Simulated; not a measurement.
# LuW2: one candidate of a structure search

The task: take a trial cell of LuW2 to zero force and stress.

Program: an electronic-structure code. Level of theory: DFT PBE, scalar-relativistic, plane waves, PAW. These are calculated values, not measurements.

## Step 1: The system as given

It takes space group Fm-3m (No. 225, cubic). Conventional cell: a = 5.842 Å, b = 5.842 Å, c = 5.842 Å, α = 90.00°, β = 90.00°, γ = 90.00°. Lu (site symmetry m-3m) is surrounded by 8 W at 2.53 Å. Around W (site symmetry -43m) lie 4 Lu at 2.53 Å.

Structure file:

```
CELL_PARAMETERS angstrom
0.00000 2.92088 2.92088
2.92088 0.00000 2.92088
2.92088 2.92088 0.00000
ATOMIC_POSITIONS crystal
Lu 0.00000 0.00000 0.00000
W 0.25000 0.25000 0.25000
W 0.75000 0.75000 0.75000
```

The cell is invented: species swapped into a database cell of HoH2 (Fm-3m, No. 225), with Lu on the Ho sites and W on the H sites. Lengths come from tabulated atomic sizes and are only a guess.

## Step 2: A first look at the guess

Input file input.yaml:

```yaml
crystal:
  lattice:
    - [0.0, 2.92088486, 2.92088486]
    - [2.92088486, 0.0, 2.92088486]
    - [2.92088486, 2.92088486, 0.0]
  atoms:
    - { symbol: Lu, position: [0.0, 0.0, 0.0] }
    - { symbol: W, position: [0.25, 0.25, 0.25] }
    - { symbol: W, position: [0.75, 0.75, 0.75] }
basis:
  ecutwfc: 420
kpoints:
  mp_grid: { grid: [6, 6, 6] }
hamiltonian:
  xc: pbe
scf:
  occupations: { method: gaussian, width: 0.1 }
  lower_state_search: "off"
output:
  forces: true
  stress: true
  eigenvalues: true
```

Launch:

```console
$ dft run input.yaml --threads 1 --pin off --max-ram 2048MiB --backend cpu --events-out ev --progress --plain --runs-dir out
```

What it wrote (excerpt; [...] marks lines left out):

```text
Warning: RAYON_NUM_THREADS=1 ignored (pool sized by the plan → 1); use --threads N
[...]
Pseudopotentials: kind: paw
Pseudopotential: Lu, paw, valence charge 25, recommended cutoff 420 eV (normal), Lu.paw
Pseudopotential: W, paw, valence charge 14, recommended cutoff 420 eV (normal), W.paw
Functional definition: PBE
[...]
Crystal: 3 atoms, lattice volume = 49.839 Å³
Basis set: ecut = 420 eV, 941 PW (Γ), exchange–correlation on 60×60×60 points (8 copies of the dense FFT grid, shifted against one another)
Bands: 32, of which v1, the nominal top of the filled ones, is band 27 counted from 1 (26 counted from 0)
Symmetry: 48 space group operations
Space group: Fm-3m (ITA 225), of the structure as read, at distance tolerance 3.7e-5 Å
k-points: 16 of 216
[...]
SCF iter   1: F=—  HF=-35494.395865 eV  |F-HF|=—  |Δ(HF+E_count)|=         —  Δρ=1.20e-2  dr2=4.01e-2  ethr=1.77e-3  ⟨swp⟩=5.9  Hψ=2632  notcnv=0
[...]
SCF iter   9: F=-35494.380413 eV  HF=-35494.380413 eV  |F-HF|=5.68e-10  |Δ(HF+E_count)|=   1.35e-8  Δρ=3.06e-6  dr2=2.75e-9  ethr=1.89e-10  ⟨swp⟩=9.8  Hψ=3083  notcnv=0
[...]
SCF converged after 9 iterations
Free energy (F): -35494.380413 eV
[...]
E sigma→0 (E₀):  -35494.372400 eV
Entropy (-TS):   -0.016025 eV (-5.342 meV/atom)
Fermi energy:    22.103409 eV
[...]
--- Forces (eV/Å), atoms counted from 1 ---
  atom   1  Lu    -0.00000000     0.00000000    -0.00000000
  atom   2  W      0.00000000     0.00000000     0.00000000
  atom   3  W      0.00000000     0.00000000     0.00000000
[...]
--- Stress (GPa, compression-positive) ---
       47.271810       0.000000      -0.000000
       -0.000000      47.271810       0.000000
        0.000000       0.000000      47.271810
  P = ⅓ Tr σ = 47.2718 GPa (472.718 kbar)
--- Band table (eV; the first three rows and the last of 16) ---
[...]
```

It took 2.1 s on 1 thread of Arm Neoverse V1, shared host; peak memory 0.32 GiB.

From the probe: pressure 47.3 GPa, largest force 0.00 eV/Å, gap on this mesh none (metal). A cheap, loose relaxation comes first.

## Step 3: Coarse relaxation

input.yaml, as its differences from that of step 2:

```diff
@@ -22 +22,6 @@
   eigenvalues: true
+relax:
+  adjacent_minimum: "off"
+  f_tol: 0.04
+  max_steps: 70
+  cell: { stress_tol: 0.4 }
```

Launch:

```console
$ dft run input.yaml --threads 1 --pin off --max-ram 2048MiB --backend cpu --events-out ev --progress --plain --runs-dir out
```

What it wrote:

```text
Warning: RAYON_NUM_THREADS=1 ignored (pool sized by the plan → 1); use --threads N
Engine: dft, aarch64-unknown-linux-gnu
Pseudopotentials: kind: paw
Pseudopotential: Lu, paw, valence charge 25, recommended cutoff 420 eV (normal), Lu.paw
Pseudopotential: W, paw, valence charge 14, recommended cutoff 420 eV (normal), W.paw
Functional definition: PBE
  parameter kappa = 0.804
  parameter beta = 0.06672455060314922
  exchange = pbe_x(kappa = kappa, mu = beta*pi^2/3)
  correlation = pbe_c(beta = beta)
Crystal: 3 atoms, lattice volume = 49.839 Å³
Basis set: ecut = 420 eV, 941 PW (Γ), exchange–correlation on 60×60×60 points (8 copies of the dense FFT grid, shifted against one another)
Bands: 32, of which v1, the nominal top of the filled ones, is band 27 counted from 1 (26 counted from 0)
Symmetry: 48 space group operations
Space group: Fm-3m (ITA 225), of the structure as read, at distance tolerance 3.7e-5 Å
k-points: 16 of 216
Non-local potential: Lu, projectors of the file, l = 0: 3, l = 1: 2, l = 2: 2, l = 3: 3
Non-local potential: W, projectors of the file, l = 0: 3, l = 1: 2, l = 2: 2, l = 3: 1
PAW form: soft (Blöchl's): semilocal exchange-correlation on the pseudo side does not see the compensation charge
PAW one-centre angular grid: Lu, 590 points (default); XC on 64 Gauss nodes
PAW one-centre angular grid: W, 590 points (default); XC on 64 Gauss nodes
Initial density: superposition of atomic densities (neutral atoms: chi_scale 0, normalization atom), corrected by the library's trained network
Initial wavefunctions: pseudopotential atomic-orbital guess
Functional: x = pbe(κ = 0.804, μ = 0.2195149727645171), c = pbe(β = 0.06672455060314922)
SCF iter   1: F=—  HF=-35494.395865 eV  |F-HF|=—  |Δ(HF+E_count)|=         —  Δρ=1.20e-2  dr2=4.01e-2  ethr=1.77e-3  ⟨swp⟩=5.9  Hψ=2632  notcnv=0
preconditioner: auto → Kerker (q_TF=auto, 2.756 Å⁻¹)  [metal: Δε(μ)=0.083 eV  Ē_g=9.280 eV  σ=0.100 eV  W_gap=0.43  n_scr=14 (ndim 8)  ℏωp=31.1 eV  f_vac=0.000  D(μ)=3.09/eV (n_scr^D=26)]
SCF iter   2: F=—  HF=-35494.383184 eV  |F-HF|=—  |Δ(HF+E_count)|=   1.27e-2  Δρ=4.79e-3  dr2=1.07e-2  ethr=7.57e-5  ⟨swp⟩=2.0  Hψ=1109  notcnv=0  defer=1
SCF iter   3: F=—  HF=-35494.381401 eV  |F-HF|=—  |Δ(HF+E_count)|=   1.78e-3  Δρ=3.21e-3  dr2=3.76e-3  ethr=2.02e-5  ⟨swp⟩=2.0  Hψ=708  notcnv=0  defer=1
SCF iter   4: F=—  HF=-35494.380454 eV  |F-HF|=—  |Δ(HF+E_count)|=   9.46e-4  Δρ=5.67e-4  dr2=2.26e-4  ethr=7.10e-6  ⟨swp⟩=2.0  Hψ=774  notcnv=0  defer=1
SCF iter   5: F=—  HF=-35494.380422 eV  |F-HF|=—  |Δ(HF+E_count)|=   3.18e-5  Δρ=2.91e-4  dr2=4.99e-5  ethr=4.27e-7  ⟨swp⟩=2.8  Hψ=931  notcnv=0  defer=1
SCF iter   6: F=—  HF=-35494.380411 eV  |F-HF|=—  |Δ(HF+E_count)|=   1.11e-5  Δρ=1.80e-4  dr2=1.32e-5  ethr=9.42e-8  ⟨swp⟩=2.0  Hψ=811  notcnv=0  defer=1
SCF iter   7: F=—  HF=-35494.380413 eV  |F-HF|=—  |Δ(HF+E_count)|=   1.27e-6  Δρ=4.78e-5  dr2=1.03e-6  ethr=2.48e-8  ⟨swp⟩=2.1  Hψ=881  notcnv=0  defer=1
SCF iter   8: F=—  HF=-35494.380413 eV  |F-HF|=—  |Δ(HF+E_count)|=   4.21e-7  Δρ=1.85e-5  dr2=1.33e-7  ethr=1.95e-9  ⟨swp⟩=2.3  Hψ=911  notcnv=0  defer=1
SCF iter   9: F=-35494.380413 eV  HF=-35494.380413 eV  |F-HF|=6.91e-10  |Δ(HF+E_count)|=   1.33e-8  Δρ=3.07e-6  dr2=2.91e-9  ethr=1.89e-10  ⟨swp⟩=9.9  Hψ=3077  notcnv=0
SCF 1 converged in 9 iterations: F = -35494.380413 eV  dr2 = 2.91e-9
relax step   1: F+E_penalty+E_count = -35494.38041304 eV  Δ(F+E_penalty+E_count) = +0.000e0 eV  max|allowed force component| = 3.701e-17 eV/Å  Δτ_max = 0.0000 Å  P = +47.272 GPa  Ω = 49.839 Å³  (9 SCF iters, dr2 threshold 1.00e-7 eV, accepted)
Crystal: 3 atoms, lattice volume = 57.490 Å³
Basis set: ecut = 420 eV, 1139 PW (Γ), exchange–correlation on 60×60×60 points (8 copies of the dense FFT grid, shifted against one another)
Initial density: handed on by an earlier stage of this run
Initial wavefunctions: those handed on with the density
iter 1 solved again at ethr=2.79e-4 eV; its pass at ethr=3.10e-3 eV (dr2=1.48e-1 eV) is discarded
SCF iter   1: F=—  HF=-35495.816935 eV  |F-HF|=—  |Δ(HF+E_count)|=         —  Δρ=1.40e-2  dr2=1.49e-1  ethr=2.79e-4  ⟨swp⟩=2.2  Hψ=4188  notcnv=0
preconditioner: auto → LDOS  [insulator: Δε(μ)=0.174 eV  Ē_g=8.658 eV  σ=0.100 eV  W_gap=0.76  n_scr=14 (ndim 8)  ℏωp=29.0 eV  f_vac=0.012  D(μ)=1.86/eV (n_scr^D=14)  ε∞_Penn≈12.2  β→1.0]
SCF iter   2: F=—  HF=-35495.867577 eV  |F-HF|=—  |Δ(HF+E_count)|=   5.06e-2  Δρ=2.32e-2  dr2=2.04e-1  ethr=2.79e-4  ⟨swp⟩=3.2  Hψ=1294  notcnv=0  recentre
preconditioner: auto → none  [insulator: Δε(μ)=0.205 eV  Ē_g=8.353 eV  σ=0.100 eV  W_gap=0.81  n_scr=14 (ndim 8)  ℏωp=29.0 eV  f_vac=0.003  D(μ)=1.41/eV (n_scr^D=14)  ε∞_Penn≈13.0  β→0.5]
SCF iter   3: F=—  HF=-35495.786358 eV  |F-HF|=—  |Δ(HF+E_count)|=   8.12e-2  Δρ=1.13e-2  dr2=5.47e-2  ethr=2.79e-4  ⟨swp⟩=3.0  Hψ=1508  notcnv=0  defer=7
SCF iter   4: F=—  HF=-35495.764460 eV  |F-HF|=—  |Δ(HF+E_count)|=   2.19e-2  Δρ=2.08e-3  dr2=2.39e-3  ethr=1.03e-4  ⟨swp⟩=3.0  Hψ=1348  notcnv=0  defer=7
SCF iter   5: F=—  HF=-35495.764052 eV  |F-HF|=—  |Δ(HF+E_count)|=   4.08e-4  Δρ=8.87e-4  dr2=3.59e-4  ethr=4.51e-6  ⟨swp⟩=3.0  Hψ=1262  notcnv=0  defer=7
SCF iter   6: F=—  HF=-35495.764004 eV  |F-HF|=—  |Δ(HF+E_count)|=   4.87e-5  Δρ=1.60e-4  dr2=5.67e-6  ethr=6.78e-7  ⟨swp⟩=3.4  Hψ=1168  notcnv=0  defer=7
SCF iter   7: F=—  HF=-35495.764021 eV  |F-HF|=—  |Δ(HF+E_count)|=   1.75e-5  Δρ=2.61e-5  dr2=3.14e-7  ethr=1.07e-8  ⟨swp⟩=3.5  Hψ=1210  notcnv=0  defer=7
SCF iter   8: F=-35495.764021 eV  HF=-35495.764021 eV  |F-HF|=8.42e-8  |Δ(HF+E_count)|=   8.13e-8  Δρ=1.00e-5  dr2=4.48e-8  ethr=5.66e-10  ⟨swp⟩=10.8  Hψ=3299  notcnv=0
the search or the solves at the SCF's close seem to have found levels that the self-consistency loop had missed (the run counts 1). By its estimate they hold under 1e-12 electrons; where the run keeps them, the occupations were computed again with them
SCF 2 converged in 8 iterations: F = -35495.764021 eV  dr2 = 4.48e-8
relax step   2: F+E_penalty+E_count = -35495.76402102 eV  Δ(F+E_penalty+E_count) = -1.384e0 eV  max|allowed force component| = 2.236e-16 eV/Å  Δτ_max = 0.0000 Å  P = +14.456 GPa  Ω = 57.490 Å³  energy of the carried Pulay correction = -3.940e-3 eV  (8 SCF iters, dr2 threshold 3.00e-7 eV, accepted)
Crystal: 3 atoms, lattice volume = 61.649 Å³
Basis set: ecut = 420 eV, 1243 PW (Γ), exchange–correlation on 60×60×60 points (8 copies of the dense FFT grid, shifted against one another)
iter 1 solved again at ethr=8.55e-5 eV; its pass at ethr=3.10e-3 eV (dr2=4.53e-2 eV) is discarded
SCF iter   1: F=—  HF=-35496.006717 eV  |F-HF|=—  |Δ(HF+E_count)|=         —  Δρ=6.74e-3  dr2=4.67e-2  ethr=8.55e-5  ⟨swp⟩=2.6  Hψ=3915  notcnv=0
preconditioner: auto → LDOS  [insulator: Δε(μ)=0.186 eV  Ē_g=8.373 eV  σ=0.100 eV  W_gap=0.79  n_scr=14 (ndim 8)  ℏωp=28.0 eV  f_vac=0.012  D(μ)=1.83/eV (n_scr^D=14)  ε∞_Penn≈12.2  β→1.0]
SCF iter   2: F=—  HF=-35496.006336 eV  |F-HF|=—  |Δ(HF+E_count)|=   3.82e-4  Δρ=7.55e-3  dr2=2.13e-2  ethr=8.55e-5  ⟨swp⟩=3.0  Hψ=1345  notcnv=0
preconditioner: auto → none  [insulator: Δε(μ)=0.196 eV  Ē_g=8.307 eV  σ=0.100 eV  W_gap=0.81  n_scr=14 (ndim 8)  ℏωp=28.0 eV  f_vac=0.007  D(μ)=1.65/eV (n_scr^D=14)  ε∞_Penn≈12.3  β→0.5]
SCF iter   3: F=—  HF=-35495.997031 eV  |F-HF|=—  |Δ(HF+E_count)|=   9.30e-3  Δρ=4.90e-3  dr2=2.00e-2  ethr=4.02e-5  ⟨swp⟩=3.0  Hψ=1449  notcnv=0  defer=2
SCF iter   4: F=—  HF=-35495.991685 eV  |F-HF|=—  |Δ(HF+E_count)|=   5.35e-3  Δρ=1.18e-3  dr2=7.80e-4  ethr=3.76e-5  ⟨swp⟩=3.4  Hψ=1162  notcnv=0  defer=2
SCF iter   5: F=—  HF=-35495.991512 eV  |F-HF|=—  |Δ(HF+E_count)|=   1.74e-4  Δρ=1.68e-4  dr2=6.41e-6  ethr=1.47e-6  ⟨swp⟩=3.2  Hψ=1218  notcnv=0  defer=2
SCF iter   6: F=—  HF=-35495.991516 eV  |F-HF|=—  |Δ(HF+E_count)|=   4.23e-6  Δρ=3.50e-5  dr2=4.88e-7  ethr=1.21e-8  ⟨swp⟩=3.0  Hψ=1277  notcnv=0  defer=2
SCF iter   7: F=-35495.991516 eV  HF=-35495.991516 eV  |F-HF|=3.49e-9  |Δ(HF+E_count)|=   3.03e-8  Δρ=1.92e-6  dr2=1.22e-9  ethr=5.66e-10  ⟨swp⟩=10.6  Hψ=3141  notcnv=0
SCF 3 converged in 7 iterations: F = -35495.991516 eV  dr2 = 1.22e-9
relax step   3: F+E_penalty+E_count = -35495.99151593 eV  Δ(F+E_penalty+E_count) = -2.275e-1 eV  max|allowed force component| = 1.696e-16 eV/Å  Δτ_max = 0.0000 Å  P = +3.838 GPa  Ω = 61.649 Å³  energy of the carried Pulay correction = -5.857e-3 eV  (7 SCF iters, dr2 threshold 3.00e-7 eV, accepted)
Crystal: 3 atoms, lattice volume = 63.783 Å³
iter 1 solved again at ethr=2.36e-5 eV; its pass at ethr=3.10e-3 eV (dr2=1.25e-2 eV) is discarded
SCF iter   1: F=—  HF=-35496.017076 eV  |F-HF|=—  |Δ(HF+E_count)|=         —  Δρ=3.29e-3  dr2=1.28e-2  ethr=2.36e-5  ⟨swp⟩=3.2  Hψ=3572  notcnv=0
preconditioner: auto → LDOS  [insulator: Δε(μ)=0.167 eV  Ē_g=8.276 eV  σ=0.100 eV  W_gap=0.76  n_scr=14 (ndim 8)  ℏωp=27.5 eV  f_vac=0.010  D(μ)=2.09/eV (n_scr^D=14)  ε∞_Penn≈12.0  β→1.0]
SCF iter   2: F=—  HF=-35496.015677 eV  |F-HF|=—  |Δ(HF+E_count)|=   1.40e-3  Δρ=3.05e-3  dr2=3.58e-3  ethr=2.36e-5  ⟨swp⟩=3.0  Hψ=1168  notcnv=0
preconditioner: auto → none  [insulator: Δε(μ)=0.171 eV  Ē_g=8.259 eV  σ=0.100 eV  W_gap=0.77  n_scr=14 (ndim 8)  ℏωp=27.5 eV  f_vac=0.008  D(μ)=2.01/eV (n_scr^D=14)  ε∞_Penn≈12.1  β→0.5]
SCF iter   3: F=—  HF=-35496.015408 eV  |F-HF|=—  |Δ(HF+E_count)|=   2.69e-4  Δρ=3.02e-3  dr2=7.22e-3  ethr=6.75e-6  ⟨swp⟩=3.0  Hψ=1328  notcnv=0
SCF iter   4: F=—  HF=-35496.013225 eV  |F-HF|=—  |Δ(HF+E_count)|=   2.18e-3  Δρ=7.29e-4  dr2=3.14e-4  ethr=6.75e-6  ⟨swp⟩=3.1  Hψ=1152  notcnv=0  defer=3
SCF iter   5: F=—  HF=-35496.013124 eV  |F-HF|=—  |Δ(HF+E_count)|=   1.00e-4  Δρ=1.13e-4  dr2=8.80e-6  ethr=5.93e-7  ⟨swp⟩=3.1  Hψ=1209  notcnv=0  defer=3
SCF iter   6: F=—  HF=-35496.013121 eV  |F-HF|=—  |Δ(HF+E_count)|=   3.36e-6  Δρ=3.07e-5  dr2=1.05e-6  ethr=1.66e-8  ⟨swp⟩=2.9  Hψ=1079  notcnv=0  defer=3
SCF iter   7: F=-35496.013121 eV  HF=-35496.013121 eV  |F-HF|=1.96e-7  |Δ(HF+E_count)|=   1.64e-7  Δρ=1.32e-5  dr2=1.94e-7  ethr=5.66e-10  ⟨swp⟩=10.2  Hψ=3145  notcnv=0
the search or the solves at the SCF's close seem to have found levels that the self-consistency loop had missed (the run counts 1). By its estimate they hold under 1e-12 electrons; where the run keeps them, the occupations were computed again with them
SCF 4 converged in 7 iterations: F = -35496.013121 eV  dr2 = 1.94e-7
relax step   4: F+E_penalty+E_count = -35496.01312058 eV  Δ(F+E_penalty+E_count) = -2.160e-2 eV  max|allowed force component| = 1.542e-16 eV/Å  Δτ_max = 0.0000 Å  P = -0.330 GPa  Ω = 63.783 Å³  energy of the carried Pulay correction = -6.787e-3 eV  (7 SCF iters, dr2 threshold 3.00e-7 eV, accepted)
Initial wavefunctions: pseudopotential atomic-orbital guess (no wavefunctions were taken with the density)
iter 1 solved again at ethr=8.49e-8 eV; its pass at ethr=3.10e-3 eV (dr2=4.50e-5 eV) is discarded
SCF iter   1: F=—  HF=-35496.019349 eV  |F-HF|=—  |Δ(HF+E_count)|=         —  Δρ=4.92e-4  dr2=1.30e-5  ethr=8.49e-8  ⟨swp⟩=4.9  Hψ=4577  notcnv=0
preconditioner: auto → none  [insulator: Δε(μ)=0.172 eV  Ē_g=8.306 eV  σ=0.100 eV  W_gap=0.77  n_scr=14 (ndim 8)  ℏωp=27.5 eV  f_vac=0.008  D(μ)=2.01/eV (n_scr^D=14)  ε∞_Penn≈12.0]
SCF iter   2: F=—  HF=-35496.019556 eV  |F-HF|=—  |Δ(HF+E_count)|=   2.07e-4  Δρ=2.46e-4  dr2=4.52e-6  ethr=2.46e-8  ⟨swp⟩=2.9  Hψ=995  notcnv=0
SCF iter   3: F=—  HF=-35496.019597 eV  |F-HF|=—  |Δ(HF+E_count)|=   4.12e-5  Δρ=1.47e-4  dr2=1.11e-6  ethr=8.53e-9  ⟨swp⟩=2.5  Hψ=954  notcnv=0
SCF iter   4: F=—  HF=-35496.019623 eV  |F-HF|=—  |Δ(HF+E_count)|=   2.61e-5  Δρ=1.75e-5  dr2=2.20e-8  ethr=2.09e-9  ⟨swp⟩=2.2  Hψ=961  notcnv=0
iter 5 did not close the SCF: its close was put off for the readings that it lacked (scf_convergence_deferred on its scf_iter line)
SCF iter   5: F=-35496.019624 eV  HF=-35496.019624 eV  |F-HF|=4.29e-10  |Δ(HF+E_count)|=   3.07e-7  Δρ=1.13e-6  dr2=4.82e-10  ethr=4.15e-11  ⟨swp⟩=3.2  Hψ=1306  notcnv=0
SCF iter   6: F=-35496.019624 eV  HF=-35496.019624 eV  |F-HF|=0.00e0  |Δ(HF+E_count)|=  8.00e-11  Δρ=2.38e-7  dr2=4.10e-11  ethr=1.00e-12  ⟨swp⟩=5.0  Hψ=3084  notcnv=0
SCF 5 converged in 6 iterations: F = -35496.019624 eV  dr2 = 4.10e-11
relax step   5: F+E_penalty+E_count = -35496.01962377 eV  Δ(F+E_penalty+E_count) = -6.503e-3 eV  max|allowed force component| = 1.357e-16 eV/Å  Δτ_max = 0.0000 Å  P = -0.297 GPa  Ω = 63.783 Å³  stress off target by 2.97e-1 GPa  SCF on the basis re-selected at this cell (its energy is not comparable with the rows above)  (6 SCF iters)
basis re-selected at this cell: Δ(F+E_penalty+E_count) = -6.503e-3 eV, ΔP = +0.034 GPa vs the last step (what re-selecting the basis moved, of the pressure what is left beyond the Pulay correction that the steps carried, after the strain that the cell walked since its last selection, with what the two solves' SCF thresholds leave and, on support functions, any second-order correction that the steps lacked; it is no measure of the basis error at this ecutwfc). This SCF's stress stands 2.97e-1 GPa from its target on what of the cell is left free (relax.cell.stress_tol is 4.00e-1 GPa) and its largest allowed force component is 1.36e-16 eV/Å (relax.f_tol is 4.00e-2 eV/Å): within both
SCF converged after 6 iterations
Free energy (F): -35496.019624 eV
Harris-Foulkes:  -35496.019624 eV  (|F-HF|=0.00e0)
Internal energy: -35496.009560 eV  (E = F + TS)
E sigma→0 (E₀):  -35496.014592 eV
Entropy (-TS):   -0.010064 eV (-3.355 meV/atom)
Fermi energy:    16.519069 eV
--- Per-component energies (eV) ---
  E_band       = -219.818487
  E_kinetic    = 1324.274831
  E_local      = -8703.974189  (includes V_loc(G=0)·N_el)
  E_nonlocal   = 578.680494
  E_hartree    = 3607.996974
  E_xc         = -750.812273
  E_vxc        = -734.538173  (∫ρ·V_xc dr)
  E_paw        = -24499.609485  (= ΣΔE_a)
  E_vpaw       = 99.744494  (= ΣTr[D̂ρ^β])
  E_aug_tail   = -0.000091  (compensation charges beyond the density's cutoff)
  E_ewald      = -7052.565822
  E_smearing   = -0.010064  (= −TS)
  E_closure    = -0.000000  (closes the sum)
  Σ components = -35496.019624   (vs F -35496.019624, Δ=0.00e0)
--- Forces (eV/Å), atoms counted from 1 ---
  atom   1  Lu     0.00000000    -0.00000000     0.00000000
  atom   2  W     -0.00000000    -0.00000000    -0.00000000
  atom   3  W      0.00000000     0.00000000     0.00000000
  max |Σ_I F_I| component: 2.31e-17 eV/Å
--- Stress (GPa, compression-positive) ---
       -0.296610      -0.000000      -0.000000
       -0.000000      -0.296610      -0.000000
       -0.000000      -0.000000      -0.296610
  P = ⅓ Tr σ = -0.2966 GPa (-2.966 kbar)
--- Band table (eV; the first three rows and the last of 16) ---
  k-point 0: bands = ["-57.2496", "-57.2241", "-38.0362", "-21.5696", "-21.5696", "-21.5696", "-21.4045", "-21.4045", "-21.4045", "-8.9147", "-8.9147", "-8.9147", "9.6114", "12.7820", "12.8380", "12.8380", "12.8380", "12.8395", "12.8395", "12.8395", "13.3151", "13.3151", "15.0567", "15.0567", "15.0567", "16.8766", "16.8766", "16.8766", "19.6904", "19.6904", "19.6904", "20.1217"]
  k-point 1: bands = ["-57.2479", "-57.2258", "-38.0370", "-21.5625", "-21.5594", "-21.5594", "-21.4163", "-21.4163", "-21.4115", "-8.9194", "-8.9102", "-8.9102", "10.0731", "12.7741", "12.7949", "12.7949", "12.8253", "12.8385", "12.8385", "12.8398", "13.5780", "13.5780", "14.7638", "15.1702", "15.1702", "16.6995", "16.6995", "16.8616", "18.5207", "18.6761", "18.6761", "21.0545"]
  k-point 2: bands = ["-57.2431", "-57.2304", "-38.0385", "-21.5350", "-21.5312", "-21.5312", "-21.4480", "-21.4480", "-21.4388", "-8.9276", "-8.9012", "-8.9012", "11.3001", "12.7312", "12.7636", "12.7636", "12.8117", "12.8392", "12.8392", "12.8403", "14.2109", "14.2109", "14.4978", "15.3672", "15.3672", "15.5844", "16.3344", "16.3344", "17.5561", "17.5561", "17.5907", "21.5910"]
  k-point 15: bands = ["-57.2387", "-57.2345", "-38.0403", "-21.6158", "-21.5921", "-21.5504", "-21.4367", "-21.3743", "-21.3645", "-8.9433", "-8.8989", "-8.8775", "12.6657", "12.7351", "12.7488", "12.7639", "12.8075", "12.8141", "12.8237", "13.1032", "13.1690", "13.5250", "14.4734", "15.0749", "15.9185", "16.2075", "16.7453", "17.0476", "17.0731", "18.1033", "18.7641", "20.3990"]
--- Relaxed structure (4 steps of the walk, 4 accepted, 1 SCFs on fresh bases) ---
  F+E_penalty+E_count = -35496.01962377 eV   max|allowed force component| = 1.357e-16 eV/Å   (the final SCF, on the basis selected at the relaxed cell)
  cell:  # Å, volume = 63.7827 Å³
    - [7.260903210715325e-34, 3.171205387070895, 3.171205387070895]
    - [3.171205387070895, 5.350142570701257e-34, 3.171205387070895]
    - [3.171205387070895, 3.171205387070895, 9.553822561679231e-34]
  atoms:
    - { symbol: Lu, position: [-2.5066610945676553e-33, 5.0865706843493005e-33, 1.1009310359971281e-33] }
    - { symbol: W, position: [0.25, 0.25, 0.25] }
    - { symbol: W, position: [0.7500000000000001, 0.7500000000000001, 0.7500000000000001] }
```

Wall time 12 s (1 thread of Arm Neoverse V1, shared host); peak memory 0.35 GiB.

The steps of the relaxation:

```csv
step,energy from step 1 (eV/cell),largest force component (eV/Å),pressure (GPa),volume (Å³)
1,0.0000,0.0000,47.27,49.84
2,-1.3836,0.0000,14.46,57.49
3,-1.6111,0.0000,3.84,61.65
4,-1.6327,0.0000,-0.33,63.78
5,-1.6392,0.0000,-0.30,63.78
```

Step 1 is the start. Step 5 repeats the geometry before it on a plane-wave basis chosen anew for that cell, so its energy need not be comparable with the rows above.

Lengths and angles in the start's conventional setting:

|  | before | after | change |
| --- | --- | --- | --- |
| a (Å) | 5.842 | 6.342 | +8.6 % |
| b (Å) | 5.842 | 6.342 | +8.6 % |
| c (Å) | 5.842 | 6.342 | +8.6 % |
| volume (Å³/atom) | 16.61 | 21.26 | +28.0 % |
| shortest distance (Å) | 2.530 | 2.746 | +8.6 % |
| space group (0.01 Å) | Fm-3m | Fm-3m | same |

Forces and stress were held to the start's 48 operations: a distortion of lower symmetry was not tested.

[end of part 1 of 2]
